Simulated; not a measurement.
C2H6B2, SMILES BB1CC1, a ladder of methods at one geometry

Computed with an electronic-structure code, Python API.

At the Python prompt:
```pycon
>>> from dataclasses import dataclass
>>> from pathlib import Path
>>> import warnings
>>> import dft as az
>>> import numpy as np
>>> @dataclass(frozen=True)
... class Options:
...     basis: str = "def2-SVP"
...
>>> opts = Options()
>>> warnings.simplefilter("ignore", az.DeckWarning)
>>> mol = (
...     az.Crystal.molecule()
...     .atom("B", (-1.3626, 1.0701, -0.8705))
...     .atom("B", (-0.2534, 0.1843, -0.1559))
...     .atom("C", (0.6481, -1.1231, -0.0639))
...     .atom("C", (0.9076, -0.099, 0.9974))
...     .atom("H", (-1.9293, 0.7316, -1.8911))
...     .atom("H", (-1.7188, 2.1684, -0.4107))
...     .atom("H", (0.1472, -2.0353, 0.2447))
...     .atom("H", (1.5256, -1.1352, -0.8191))
...     .atom("H", (1.7436, 0.544, 0.9688))
...     .atom("H", (0.3752, -0.3569, 2.0034))
... )
>>> setup = mol.calculation().basis(gaussian=opts.basis)
>>> print("functional    E (Ha)        dipole (D)   HOMO (eV)  LUMO (eV)")
functional    E (Ha)        dipole (D)   HOMO (eV)  LUMO (eV)
>>> for name in ["pbe0", "b3lyp", "lda", "lc_wpbe", "r2scan"]:
...     report = setup.functional(name).forces().orbitals().run(runs_dir="runs").report
...     lines = Path(report["orbitals_path"]).read_text().splitlines()
...     field_of = lambda key: [line.split("=")[1].strip() for line in lines if line.startswith(key)]
...     orbitals = [(27.211386 * float(e), s, float(n)) for e, s, n in zip(field_of("Ene="), field_of("Spin="), field_of("Occup="))]
...     homo = max(e for e, _, n in orbitals if n > 0.5)
...     lumo = min(e for e, _, n in orbitals if n < 0.5)
...     dipole = 4.803205 * np.linalg.norm(report["charge_distribution"]["dipole_moment_e_ang"])
...     print(f"{name:10s} {report['free_energy_ev'] / 27.211386246:14.6f} {dipole:9.3f} {homo:11.3f} {lumo:10.3f}")
...
pbe0          -129.116318     0.194      -6.188     -3.565
b3lyp         -129.299371     0.210      -5.965     -3.738
lda           -127.942402     0.521      -5.146     -4.827
lc_wpbe       -129.196026     0.137      -8.879     -1.127
r2scan        -129.194501     0.259      -5.227     -4.299
```

Total energies depend on the basis set; only differences at equal settings carry meaning. The geometry is a force-field or estimated start, not a minimum of this method, and the basis set is short of its limit. A lower total doesn't mark the better method: functionals have no common bound, and MP2 and coupled cluster aren't variational. b3lyp holds the VWN-RPA fit, as in Gaussian; the form of ORCA and Turbomole is b3lyp5. Levels such as HOMO and LUMO are orbital energies: with these approximate functionals they aren't the ionisation energy and electron affinity, and their gap isn't the fundamental gap. Wall time of the script: 13 s on 1 thread of Arm Neoverse V2, with other jobs on the host, peak memory 0.21 GiB.
